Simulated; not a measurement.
# Ga2AsN: phonon spectrum, part 2 of 4

The task, for Ga2AsN: find the equilibrium cell, relax to small forces and stress and compute the phonon dispersion and the harmonic thermodynamics.

DFT PBE, scalar-relativistic, plane waves, PAW. Earlier steps stand in the parts before. This is a trial structure built by rule; it need not be a known or stable form of this composition.

### Step 3. Rough relaxation on the coarse mesh

The input, input.yaml:

```yaml
crystal:
  lattice:
    - [3.6402405054, 0.0, 0.0]
    - [-1.8201202527, 3.1525407535, 0.0]
    - [0.0, 0.0, 6.003375105]
  atoms:
    - { symbol: Ga, position: [0.3333333333, 0.6666666667, 0.9999841] }
    - { symbol: Ga, position: [0.6666666667, 0.3333333333, 0.4999841] }
    - { symbol: As, position: [0.3333333333, 0.6666666667, 0.3740159] }
    - { symbol: "N", position: [0.6666666667, 0.3333333333, 0.8740159] }
basis:
  ecutwfc: 420
kpoints:
  mp_grid: { grid: [6, 6, 4] }
hamiltonian:
  xc: pbe
scf:
  occupations: { method: gaussian, width: 0.1 }
output:
  forces: true
  stress: true
  eigenvalues: true
relax:
  adjacent_minimum: "off"
  f_tol: 0.05
  max_steps: 80
  cell: { stress_tol: 0.5 }
```

The run is started by

```sh
$ dft run input.yaml --threads 4 --pin off --max-ram 12288MiB --backend cpu --events-out ev --progress --plain --runs-dir out
```

The program printed:

```text
Warning: RAYON_NUM_THREADS=4 ignored (pool sized by the plan → 4); use --threads N
Engine: dft, x86_64-unknown-linux-gnu
Pseudopotentials: kind: paw
Pseudopotential: Ga, paw, valence charge 13, recommended cutoff 420 eV (normal), Ga.paw
Pseudopotential: As, paw, valence charge 15, recommended cutoff 420 eV (normal), As.paw
Pseudopotential: N, paw, valence charge 5, recommended cutoff 420 eV (normal), N.paw
Functional definition: PBE
  parameter kappa = 0.804
  parameter beta = 0.06672455060314922
  exchange = pbe_x(kappa = kappa, mu = beta*pi^2/3)
  correlation = pbe_c(beta = beta)
Crystal: 4 atoms, lattice volume = 68.895 Å³
Basis set: ecut = 420 eV, 1317 PW (Γ), exchange–correlation on 50×50×90 points (8 copies of the dense FFT grid, shifted against one another)
Bands: 28, of which v1, the nominal top of the filled ones, is band 23 counted from 1 (22 counted from 0)
Symmetry: 6 space group operations
Space group: P3m1 (ITA 156), of the structure as read, at distance tolerance 4.1e-5 Å
k-points: 24 of 144 (time reversal used)
Non-local potential: Ga, projectors of the file, l = 0: 2, l = 1: 2, l = 2: 3, l = 3: 1
Non-local potential: As, projectors of the file, l = 0: 2, l = 1: 2, l = 2: 3, l = 3: 1
Non-local potential: N, projectors of the file, l = 0: 2, l = 1: 2, l = 2: 1
PAW form: soft (Blöchl's): semilocal exchange-correlation on the pseudo side does not see the compensation charge
PAW one-centre angular grid: Ga, 590 points (default); XC on 64 Gauss nodes
PAW one-centre angular grid: As, 590 points (default); XC on 64 Gauss nodes
PAW one-centre angular grid: N, 110 points (default); XC on 64 Gauss nodes
Initial density: superposition of atomic densities (neutral atoms: chi_scale 0, normalization atom), corrected by the library's trained network
Initial wavefunctions: pseudopotential atomic-orbital guess
Functional: x = pbe(κ = 0.804, μ = 0.2195149727645171), c = pbe(β = 0.06672455060314922)
SCF iter   1: F=—  HF=-12805.230520 eV  |F-HF|=—  |Δ(HF+E_count)|=         —  Δρ=2.52e-3  dr2=5.61e-3  ethr=1.77e-3  ⟨swp⟩=5.4  Hψ=2986  notcnv=0
preconditioner: auto → Resta (q_TF=auto, 2.551 Å⁻¹)  ε∞=4.2  [insulator: Δε(μ)=1.068 eV  Ē_g=15.052 eV  σ=0.100 eV  W_gap=0.52  n_scr=22 (ndim 8)  ℏωp=26.8 eV  f_vac=0.048  D(μ)=0.18/eV (n_scr^D=0)  ε∞_Penn≈4.2]
SCF iter   2: F=—  HF=-12805.229520 eV  |F-HF|=—  |Δ(HF+E_count)|=   9.99e-4  Δρ=1.26e-3  dr2=1.07e-3  ethr=1.22e-5  ⟨swp⟩=2.1  Hψ=1031  notcnv=0
SCF iter   3: F=—  HF=-12805.229381 eV  |F-HF|=—  |Δ(HF+E_count)|=   1.40e-4  Δρ=5.98e-4  dr2=3.72e-4  ethr=2.32e-6  ⟨swp⟩=2.1  Hψ=1077  notcnv=0
SCF iter   4: F=—  HF=-12805.229344 eV  |F-HF|=—  |Δ(HF+E_count)|=   3.72e-5  Δρ=1.18e-4  dr2=1.69e-5  ethr=8.08e-7  ⟨swp⟩=2.0  Hψ=814  notcnv=0  defer=1
SCF iter   5: F=—  HF=-12805.229343 eV  |F-HF|=—  |Δ(HF+E_count)|=   8.81e-7  Δρ=8.60e-5  dr2=6.04e-6  ethr=3.67e-8  ⟨swp⟩=2.0  Hψ=1202  notcnv=0  defer=1
SCF iter   6: F=—  HF=-12805.229342 eV  |F-HF|=—  |Δ(HF+E_count)|=   8.65e-7  Δρ=3.27e-5  dr2=1.01e-6  ethr=1.31e-8  ⟨swp⟩=2.0  Hψ=967  notcnv=0  defer=1
SCF iter   7: F=-12805.229342 eV  HF=-12805.229342 eV  |F-HF|=2.78e-8  |Δ(HF+E_count)|=   5.20e-7  Δρ=6.42e-6  dr2=3.10e-8  ethr=2.17e-10  ⟨swp⟩=6.4  Hψ=2999  notcnv=0
SCF 1 converged in 7 iterations: F = -12805.229342 eV  dr2 = 3.10e-8
relax step   1: F+E_penalty+E_count = -12805.22934232 eV  Δ(F+E_penalty+E_count) = +0.000e0 eV  max|allowed force component| = 4.174e0 eV/Å  Δτ_max = 0.0000 Å  P = +6.135 GPa  Ω = 68.895 Å³  (7 SCF iters, dr2 threshold 1.00e-7 eV, accepted)
Crystal: 4 atoms, lattice volume = 69.108 Å³
Basis set: ecut = 420 eV, 1363 PW (Γ), exchange–correlation on 50×50×90 points (8 copies of the dense FFT grid, shifted against one another)
Initial density: handed on by an earlier stage of this run
Initial wavefunctions: those handed on with the density
iter 1 solved again at ethr=5.38e-4 eV; its pass at ethr=3.10e-3 eV (dr2=2.48e-1 eV) is discarded
SCF iter   1: F=—  HF=-12806.242242 eV  |F-HF|=—  |Δ(HF+E_count)|=         —  Δρ=2.46e-2  dr2=2.48e-1  ethr=5.38e-4  ⟨swp⟩=1.0  Hψ=3716  notcnv=0
preconditioner: auto → Kerker (q_TF=auto, 2.549 Å⁻¹)  [metal: Δε(μ)=0.068 eV  Ē_g=15.163 eV  σ=0.100 eV  W_gap=0.34  n_scr=22 (ndim 8)  ℏωp=26.8 eV  f_vac=0.047  D(μ)=0.40/eV (n_scr^D=0)]
SCF iter   2: F=—  HF=-12806.199785 eV  |F-HF|=—  |Δ(HF+E_count)|=   4.25e-2  Δρ=1.23e-2  dr2=9.63e-2  ethr=5.38e-4  ⟨swp⟩=2.2  Hψ=899  notcnv=0
SCF iter   3: F=—  HF=-12806.184802 eV  |F-HF|=—  |Δ(HF+E_count)|=   1.50e-2  Δρ=3.72e-3  dr2=2.18e-2  ethr=2.09e-4  ⟨swp⟩=2.0  Hψ=1201  notcnv=0
SCF iter   4: F=—  HF=-12806.179563 eV  |F-HF|=—  |Δ(HF+E_count)|=   5.24e-3  Δρ=2.05e-3  dr2=9.03e-3  ethr=4.74e-5  ⟨swp⟩=2.1  Hψ=1140  notcnv=0
SCF iter   5: F=—  HF=-12806.177908 eV  |F-HF|=—  |Δ(HF+E_count)|=   1.65e-3  Δρ=1.32e-3  dr2=3.49e-3  ethr=1.96e-5  ⟨swp⟩=2.0  Hψ=959  notcnv=0
SCF iter   6: F=—  HF=-12806.177329 eV  |F-HF|=—  |Δ(HF+E_count)|=   5.79e-4  Δρ=4.71e-4  dr2=3.13e-4  ethr=7.59e-6  ⟨swp⟩=2.0  Hψ=988  notcnv=0
SCF iter   7: F=—  HF=-12806.177386 eV  |F-HF|=—  |Δ(HF+E_count)|=   5.69e-5  Δρ=1.65e-4  dr2=3.73e-5  ethr=6.80e-7  ⟨swp⟩=2.0  Hψ=1029  notcnv=0
SCF iter   8: F=—  HF=-12806.177397 eV  |F-HF|=—  |Δ(HF+E_count)|=   1.10e-5  Δρ=6.87e-5  dr2=4.49e-6  ethr=8.11e-8  ⟨swp⟩=2.0  Hψ=1217  notcnv=0
SCF iter   9: F=—  HF=-12806.177396 eV  |F-HF|=—  |Δ(HF+E_count)|=   1.64e-6  Δρ=3.04e-5  dr2=1.11e-6  ethr=9.76e-9  ⟨swp⟩=2.0  Hψ=1217  notcnv=0
SCF iter  10: F=-12806.177396 eV  HF=-12806.177396 eV  |F-HF|=2.07e-8  |Δ(HF+E_count)|=   8.23e-7  Δρ=1.14e-5  dr2=1.45e-7  ethr=8.70e-10  ⟨swp⟩=6.9  Hψ=3004  notcnv=0
SCF 2 converged in 10 iterations: F = -12806.177396 eV  dr2 = 1.45e-7
relax step   2: F+E_penalty+E_count = -12806.17739635 eV  Δ(F+E_penalty+E_count) = -9.481e-1 eV  max|allowed force component| = 1.710e0 eV/Å  Δτ_max = 0.1948 Å  P = +1.214 GPa  Ω = 69.108 Å³  energy of the carried Pulay correction = -2.287e-4 eV  (10 SCF iters, dr2 threshold 4.00e-7 eV, accepted)
Crystal: 4 atoms, lattice volume = 68.211 Å³
Basis set: ecut = 420 eV, 1305 PW (Γ), exchange–correlation on 50×50×90 points (8 copies of the dense FFT grid, shifted against one another)
iter 1 solved again at ethr=2.46e-4 eV; its pass at ethr=3.10e-3 eV (dr2=1.13e-1 eV) is discarded
SCF iter   1: F=—  HF=-12806.353735 eV  |F-HF|=—  |Δ(HF+E_count)|=         —  Δρ=1.63e-2  dr2=1.14e-1  ethr=2.46e-4  ⟨swp⟩=1.0  Hψ=3771  notcnv=0
preconditioner: auto → LDOS  [insulator: Δε(μ)=0.246 eV  Ē_g=15.081 eV  σ=0.100 eV  W_gap=0.75  n_scr=22 (ndim 8)  ℏωp=27.0 eV  f_vac=0.036  D(μ)=0.58/eV (n_scr^D=2)  ε∞_Penn≈4.2  β→1.0]
SCF iter   2: F=—  HF=-12806.392220 eV  |F-HF|=—  |Δ(HF+E_count)|=   3.85e-2  Δρ=1.45e-2  dr2=2.55e-1  ethr=2.46e-4  ⟨swp⟩=3.0  Hψ=1328  notcnv=0
SCF iter   3: F=—  HF=-12806.332003 eV  |F-HF|=—  |Δ(HF+E_count)|=   6.02e-2  Δρ=1.51e-3  dr2=1.09e-3  ethr=2.46e-4  ⟨swp⟩=2.4  Hψ=1141  notcnv=0  defer=13
SCF iter   4: F=—  HF=-12806.332251 eV  |F-HF|=—  |Δ(HF+E_count)|=   2.49e-4  Δρ=5.14e-4  dr2=1.44e-4  ethr=2.36e-6  ⟨swp⟩=2.0  Hψ=1095  notcnv=0  defer=13
SCF iter   5: F=—  HF=-12806.332172 eV  |F-HF|=—  |Δ(HF+E_count)|=   7.94e-5  Δρ=2.20e-4  dr2=2.17e-5  ethr=3.12e-7  ⟨swp⟩=2.0  Hψ=1088  notcnv=0  defer=13
SCF iter   6: F=—  HF=-12806.332168 eV  |F-HF|=—  |Δ(HF+E_count)|=   3.84e-6  Δρ=6.25e-5  dr2=1.57e-6  ethr=4.72e-8  ⟨swp⟩=2.0  Hψ=1086  notcnv=0  defer=13
SCF iter   7: F=-12806.332168 eV  HF=-12806.332168 eV  |F-HF|=1.62e-7  |Δ(HF+E_count)|=   3.25e-7  Δρ=1.97e-5  dr2=3.14e-7  ethr=8.70e-10  ⟨swp⟩=8.4  Hψ=3378  notcnv=0
SCF 3 converged in 7 iterations: F = -12806.332168 eV  dr2 = 3.14e-7
relax step   3: F+E_penalty+E_count = -12806.33216804 eV  Δ(F+E_penalty+E_count) = -1.548e-1 eV  max|allowed force component| = 6.329e-1 eV/Å  Δτ_max = 0.1555 Å  P = +1.150 GPa  Ω = 68.211 Å³  energy of the carried Pulay correction = +7.372e-4 eV  (7 SCF iters, dr2 threshold 4.00e-7 eV, accepted)
Crystal: 4 atoms, lattice volume = 69.656 Å³
iter 1 solved again at ethr=2.33e-5 eV; its pass at ethr=3.10e-3 eV (dr2=1.07e-2 eV) is discarded
SCF iter   1: F=—  HF=-12806.352863 eV  |F-HF|=—  |Δ(HF+E_count)|=         —  Δρ=4.76e-3  dr2=1.08e-2  ethr=2.33e-5  ⟨swp⟩=2.0  Hψ=3445  notcnv=0
preconditioner: auto → Resta (q_TF=auto, 2.546 Å⁻¹)  ε∞=4.2  [insulator: Δε(μ)=0.219 eV  Ē_g=14.946 eV  σ=0.100 eV  W_gap=0.85  n_scr=22 (ndim 8)  ℏωp=26.7 eV  f_vac=0.048  D(μ)=0.38/eV (n_scr^D=0)  ε∞_Penn≈4.2]
SCF iter   2: F=—  HF=-12806.350785 eV  |F-HF|=—  |Δ(HF+E_count)|=   2.08e-3  Δρ=2.14e-3  dr2=2.82e-3  ethr=2.33e-5  ⟨swp⟩=2.0  Hψ=785  notcnv=0
SCF iter   3: F=—  HF=-12806.350399 eV  |F-HF|=—  |Δ(HF+E_count)|=   3.86e-4  Δρ=1.06e-3  dr2=6.92e-4  ethr=6.13e-6  ⟨swp⟩=2.0  Hψ=736  notcnv=0
SCF iter   4: F=—  HF=-12806.350318 eV  |F-HF|=—  |Δ(HF+E_count)|=   8.08e-5  Δρ=2.20e-4  dr2=4.99e-5  ethr=1.51e-6  ⟨swp⟩=2.0  Hψ=834  notcnv=0
SCF iter   5: F=—  HF=-12806.350337 eV  |F-HF|=—  |Δ(HF+E_count)|=   1.89e-5  Δρ=1.09e-4  dr2=6.13e-6  ethr=1.09e-7  ⟨swp⟩=2.0  Hψ=1219  notcnv=0
SCF iter   6: F=—  HF=-12806.350335 eV  |F-HF|=—  |Δ(HF+E_count)|=   2.85e-6  Δρ=3.86e-5  dr2=1.21e-6  ethr=1.33e-8  ⟨swp⟩=2.0  Hψ=1219  notcnv=0
SCF iter   7: F=-12806.350336 eV  HF=-12806.350336 eV  |F-HF|=1.57e-7  |Δ(HF+E_count)|=   1.29e-6  Δρ=1.38e-5  dr2=1.57e-7  ethr=8.70e-10  ⟨swp⟩=5.9  Hψ=3011  notcnv=0
SCF 4 converged in 7 iterations: F = -12806.350336 eV  dr2 = 1.57e-7
relax step   4: F+E_penalty+E_count = -12806.35033565 eV  Δ(F+E_penalty+E_count) = -1.817e-2 eV  max|allowed force component| = 1.782e-1 eV/Å  Δτ_max = 0.0433 Å  P = -0.247 GPa  Ω = 69.656 Å³  energy of the carried Pulay correction = -8.126e-4 eV  (7 SCF iters, dr2 threshold 4.00e-7 eV, accepted)
Crystal: 4 atoms, lattice volume = 69.369 Å³
iter 1 solved again at ethr=1.75e-6 eV; its pass at ethr=3.10e-3 eV (dr2=8.04e-4 eV) is discarded
SCF iter   1: F=—  HF=-12806.352939 eV  |F-HF|=—  |Δ(HF+E_count)|=         —  Δρ=1.30e-3  dr2=8.26e-4  ethr=1.75e-6  ⟨swp⟩=2.3  Hψ=3181  notcnv=0
preconditioner: auto → Resta (q_TF=auto, 2.548 Å⁻¹)  ε∞=4.2  [insulator: Δε(μ)=0.222 eV  Ē_g=14.966 eV  σ=0.100 eV  W_gap=0.85  n_scr=22 (ndim 8)  ℏωp=26.8 eV  f_vac=0.042  D(μ)=0.37/eV (n_scr^D=0)  ε∞_Penn≈4.2]
SCF iter   2: F=—  HF=-12806.352775 eV  |F-HF|=—  |Δ(HF+E_count)|=   1.64e-4  Δρ=5.61e-4  dr2=1.67e-4  ethr=1.75e-6  ⟨swp⟩=2.0  Hψ=798  notcnv=0
SCF iter   3: F=—  HF=-12806.352751 eV  |F-HF|=—  |Δ(HF+E_count)|=   2.40e-5  Δρ=2.73e-4  dr2=4.08e-5  ethr=3.62e-7  ⟨swp⟩=2.4  Hψ=896  notcnv=0
SCF iter   4: F=—  HF=-12806.352747 eV  |F-HF|=—  |Δ(HF+E_count)|=   4.52e-6  Δρ=5.55e-5  dr2=4.03e-6  ethr=8.86e-8  ⟨swp⟩=2.1  Hψ=881  notcnv=0
SCF iter   5: F=—  HF=-12806.352747 eV  |F-HF|=—  |Δ(HF+E_count)|=   1.71e-7  Δρ=2.76e-5  dr2=3.98e-7  ethr=8.70e-10  ⟨swp⟩=3.3  Hψ=3003  notcnv=0
SCF iter   6: F=-12806.352747 eV  HF=-12806.352747 eV  |F-HF|=5.48e-8  |Δ(HF+E_count)|=   2.17e-7  Δρ=1.08e-5  dr2=8.71e-8  ethr=8.65e-10  ⟨swp⟩=5.8  Hψ=2947  notcnv=0
SCF 5 converged in 6 iterations: F = -12806.352747 eV  dr2 = 8.71e-8
relax step   5: F+E_penalty+E_count = -12806.35274661 eV  Δ(F+E_penalty+E_count) = -2.411e-3 eV  max|allowed force component| = 4.857e-2 eV/Å  Δτ_max = 0.0105 Å  P = +0.021 GPa  Ω = 69.369 Å³  energy of the carried Pulay correction = -5.069e-4 eV  (6 SCF iters, dr2 threshold 4.00e-7 eV, accepted)
Initial wavefunctions: pseudopotential atomic-orbital guess (no wavefunctions were taken with the density)
iter 1 solved again at ethr=1.26e-8 eV; its pass at ethr=3.10e-3 eV (dr2=5.81e-6 eV) is discarded
SCF iter   1: F=—  HF=-12806.352661 eV  |F-HF|=—  |Δ(HF+E_count)|=         —  Δρ=2.77e-4  dr2=1.50e-6  ethr=1.26e-8  ⟨swp⟩=2.5  Hψ=4437  notcnv=0
preconditioner: auto → Resta (q_TF=auto, 2.548 Å⁻¹)  ε∞=4.2  [insulator: Δε(μ)=0.208 eV  Ē_g=14.963 eV  σ=0.100 eV  W_gap=0.83  n_scr=22 (ndim 8)  ℏωp=26.8 eV  f_vac=0.042  D(μ)=0.38/eV (n_scr^D=0)  ε∞_Penn≈4.2]
SCF iter   2: F=—  HF=-12806.353228 eV  |F-HF|=—  |Δ(HF+E_count)|=   5.67e-4  Δρ=1.40e-4  dr2=4.12e-7  ethr=3.26e-9  ⟨swp⟩=2.0  Hψ=806  notcnv=0
SCF iter   3: F=—  HF=-12806.353416 eV  |F-HF|=—  |Δ(HF+E_count)|=   1.88e-4  Δρ=2.25e-5  dr2=1.72e-7  ethr=8.96e-10  ⟨swp⟩=2.0  Hψ=917  notcnv=0
SCF iter   4: F=-12806.353419 eV  HF=-12806.353419 eV  |F-HF|=1.94e-8  |Δ(HF+E_count)|=   2.80e-6  Δρ=2.33e-6  dr2=3.48e-9  ethr=8.70e-12  ⟨swp⟩=3.6  Hψ=2749  notcnv=0
SCF 6 converged in 4 iterations: F = -12806.353419 eV  dr2 = 3.48e-9
relax step   6: F+E_penalty+E_count = -12806.35341900 eV  Δ(F+E_penalty+E_count) = -6.724e-4 eV  max|allowed force component| = 4.871e-2 eV/Å  Δτ_max = 0.0000 Å  P = +0.041 GPa  Ω = 69.369 Å³  stress off target by 1.70e-1 GPa  SCF on the basis re-selected at this cell (its energy is not comparable with the rows above)  (4 SCF iters)
basis re-selected at this cell: Δ(F+E_penalty+E_count) = -6.724e-4 eV, ΔP = +0.021 GPa vs the last step (what re-selecting the basis moved, of the pressure what is left beyond the Pulay correction that the steps carried, after the strain that the cell walked since its last selection, with what the two solves' SCF thresholds leave and, on support functions, any second-order correction that the steps lacked; it is no measure of the basis error at this ecutwfc). This SCF's stress stands 1.70e-1 GPa from its target on what of the cell is left free (relax.cell.stress_tol is 5.00e-1 GPa) and its largest allowed force component is 4.87e-2 eV/Å (relax.f_tol is 5.00e-2 eV/Å): within both
SCF converged after 4 iterations
Free energy (F): -12806.353419 eV
Harris-Foulkes:  -12806.353419 eV  (|F-HF|=1.94e-8)
Internal energy: -12806.351539 eV  (E = F + TS)
E sigma→0 (E₀):  -12806.352479 eV
Entropy (-TS):   -0.001880 eV (-0.470 meV/atom)
Fermi energy:    9.257157 eV
--- Per-component energies (eV) ---
  E_band       = -331.735045
  E_kinetic    = 461.418101
  E_local      = -5933.386517  (includes V_loc(G=0)·N_el)
  E_nonlocal   = 227.823124
  E_hartree    = 2898.814216
  E_xc         = -275.937503
  E_vxc        = -269.755775  (∫ρ·V_xc dr)
  E_paw        = -5943.411030  (= ΣΔE_a)
  E_vpaw       = -615.461374  (= ΣTr[D̂ρ^β])
  E_aug_tail   = -0.000174  (compensation charges beyond the density's cutoff)
  E_ewald      = -4241.671756
  E_smearing   = -0.001880  (= −TS)
  E_closure    = 0.000000  (closes the sum)
  Σ components = -12806.353419   (vs F -12806.353419, Δ=0.00e0)
--- Forces (eV/Å), atoms counted from 1 ---
  atom   1  Ga     0.00000000     0.00000000    -0.04870709
  atom   2  Ga    -0.00000000    -0.00000000     0.00575922
  atom   3  As     0.00000000     0.00000000     0.01129311
  atom   4  N      0.00000000     0.00000000     0.03164825
  max |Σ_I F_I| component: 6.52e-6 eV/Å
--- Stress (GPa, compression-positive) ---
       -0.023276      -0.000000      -0.000000
        0.000000      -0.023276       0.000000
       -0.000000       0.000000       0.169676
  P = ⅓ Tr σ = 0.0410 GPa (0.410 kbar)
--- Band table (eV; the first three rows and the last of 24) ---
  k-point 0: bands = ["-26.0039", "-25.9961", "-25.9961", "-25.9685", "-25.9685", "-6.8907", "-6.2245", "-6.2245", "-6.1645", "-6.1645", "-6.1433", "-5.7276", "-5.7276", "-5.6026", "-5.6026", "-5.3769", "-3.1195", "1.6883", "6.5055", "6.5055", "7.4188", "7.7428", "9.7292", "9.7292", "12.3204", "14.2514", "14.2514", "14.7133"]
  k-point 1: bands = ["-26.0039", "-25.9961", "-25.9961", "-25.9685", "-25.9685", "-6.8853", "-6.2244", "-6.2244", "-6.1649", "-6.1649", "-6.1207", "-5.7273", "-5.7273", "-5.6028", "-5.6028", "-5.3102", "-3.4042", "2.3884", "5.8840", "6.5303", "6.5303", "8.8473", "9.6700", "9.6700", "12.5901", "13.5658", "14.3917", "14.3917"]
  k-point 2: bands = ["-26.0039", "-25.9961", "-25.9961", "-25.9685", "-25.9685", "-6.8801", "-6.2244", "-6.2244", "-6.1652", "-6.1652", "-6.0992", "-5.7269", "-5.7269", "-5.6030", "-5.6030", "-5.2216", "-3.6843", "3.7842", "4.2405", "6.5560", "6.5560", "9.3883", "9.6105", "9.6105", "12.5959", "13.0970", "14.6803", "14.6803"]
  k-point 23: bands = ["-26.0010", "-25.9972", "-25.9967", "-25.9661", "-25.9658", "-6.8557", "-6.2610", "-6.2149", "-6.1802", "-6.1321", "-5.8520", "-5.8083", "-5.6868", "-5.6333", "-5.6306", "-4.2775", "-1.1637", "1.9179", "2.3588", "4.1408", "5.1308", "6.1568", "7.2904", "11.4368", "11.6297", "12.6594", "13.3876", "15.1082"]
--- Relaxed structure (5 steps of the walk, 5 accepted, 1 SCFs on fresh bases) ---
  F+E_penalty+E_count = -12806.35341900 eV   max|allowed force component| = 4.871e-2 eV/Å   (the final SCF, on the basis selected at the relaxed cell)
  cell:  # Å, volume = 69.3689 Å³
    - [3.6254771342189307, -5.463544855629099e-19, 4.4629108538379575e-18]
    - [-1.8127385671094653, 3.1397552990731983, -2.231455426918982e-18]
    - [7.360098289187727e-18, -3.0084024482284568e-33, 6.094016284282083]
  atoms:
    - { symbol: Ga, position: [0.33333333333333326, 0.6666666666666665, 0.9582272621155244] }
    - { symbol: Ga, position: [0.6666666666666666, 0.33333333333333326, 0.5495431600487607] }
    - { symbol: As, position: [0.33333333333333326, 0.6666666666666665, 0.3675936850904726] }
    - { symbol: N, position: [0.6666666666666666, 0.33333333333333326, 0.8726358927452419] }
```

Wall time 10 s (4 threads of Intel Xeon Platinum 8488C (Sapphire Rapids), shared host); peak memory 0.44 GiB.

Step by step:

```csv
step,E - E(step 1) (eV/cell),largest force component (eV/Å),pressure (GPa),volume (Å³)
1,0.0000,4.1742,6.14,68.89
2,-0.9481,1.7098,1.21,69.11
3,-1.1028,0.6329,1.15,68.21
4,-1.1210,0.1782,-0.25,69.66
5,-1.1234,0.0486,0.02,69.37
6,-1.1241,0.0487,0.04,69.37
```

Step 1 is the start. Step 6 repeats the geometry before it on a plane-wave basis chosen anew for that cell, so its energy need not be comparable with the rows above.

|  | before | after | change |
| --- | --- | --- | --- |
| a (Å) | 3.640 | 3.625 | -0.4 % |
| b (Å) | 3.640 | 3.625 | -0.4 % |
| c (Å) | 6.003 | 6.094 | +1.5 % |
| volume (Å³/atom) | 17.22 | 17.34 | +0.7 % |
| shortest distance (Å) | 2.234 | 1.969 | -11.8 % |
| space group (0.01 Å) | P3m1 | P3m1 | same |

The run keeps the 6 symmetry operations of the start, so it could not have lowered the symmetry.

### Step 4. The relaxation

The input, input.yaml:

```yaml
crystal:
  lattice:
    - [3.6254771342, 0.0, 0.0]
    - [-1.8127385671, 3.1397552991, 0.0]
    - [0.0, 0.0, 6.0940162843]
  atoms:
    - { symbol: Ga, position: [0.3333333333, 0.6666666667, 0.9582272621] }
    - { symbol: Ga, position: [0.6666666667, 0.3333333333, 0.54954316] }
    - { symbol: As, position: [0.3333333333, 0.6666666667, 0.3675936851] }
    - { symbol: "N", position: [0.6666666667, 0.3333333333, 0.8726358927] }
basis:
  ecutwfc: 420
kpoints:
  mp_grid: { grid: [12, 12, 8] }
hamiltonian:
  xc: pbe
scf:
  occupations: { method: gaussian, width: 0.1 }
output:
  forces: true
  stress: true
  eigenvalues: true
relax:
  adjacent_minimum: "off"
  f_tol: 0.005
  max_steps: 80
  cell: { stress_tol: 0.05 }
```

The run is started by

```sh
$ dft run input.yaml --threads 4 --pin off --max-ram 12288MiB --backend cpu --events-out ev --progress --plain --runs-dir out
```

The program printed, cut to the lines that bear on the results:

```text
Warning: RAYON_NUM_THREADS=4 ignored (pool sized by the plan → 4); use --threads N
[...]
[... 5 set-up lines as earlier in the session ...]
[...]
Crystal: 4 atoms, lattice volume = 69.369 Å³
[...]
    - [3.6246642957820714, 0.0, 8.821052543020186e-20]
    - [-1.8123321478910357, 3.139051360337706, -4.410526271510171e-20]
    - [1.4827189870919149e-19, 1.523425765011096e-33, 6.096718088160779]
  atoms:
    - { symbol: Ga, position: [0.33333333333333326, 0.6666666666666665, 0.9578112035812237] }
    - { symbol: Ga, position: [0.6666666666666666, 0.33333333333333326, 0.549750516437821] }
    - { symbol: As, position: [0.33333333333333326, 0.6666666666666665, 0.3675235680172611] }
    - { symbol: N, position: [0.6666666666666666, 0.33333333333333326, 0.8729147118636942] }
```

It took 27 s on 4 threads of Intel Xeon Platinum 8488C (Sapphire Rapids), shared host; peak memory 0.58 GiB.

The steps of the relaxation:

```csv
step,E - E(step 1) (eV/cell),largest force component (eV/Å),pressure (GPa),volume (Å³)
1,0.0000,0.0300,0.02,69.37
2,-0.0001,0.0092,0.01,69.37
3,-0.0001,0.0024,0.00,69.37
4,-0.0001,0.0024,0.00,69.37
```

Step 1 is the start. Step 4 repeats the geometry before it on a plane-wave basis chosen anew for that cell, so its energy need not be comparable with the rows above.

|  | before | after | change |
| --- | --- | --- | --- |
| a (Å) | 3.625 | 3.625 | 0.0 % |
| b (Å) | 3.625 | 3.625 | 0.0 % |
| c (Å) | 6.094 | 6.097 | 0.0 % |
| volume (Å³/atom) | 17.34 | 17.34 | 0.0 % |
| shortest distance (Å) | 1.969 | 1.970 | +0.1 % |
| space group (0.01 Å) | P3m1 | P3m1 | same |

The run keeps the 6 symmetry operations of the start, so it could not have lowered the symmetry.

The cell was built by a swap of As by N on half of its sites in GaAs; it need not be the stable form of this composition.

(Part 2 of 4 ends here.)
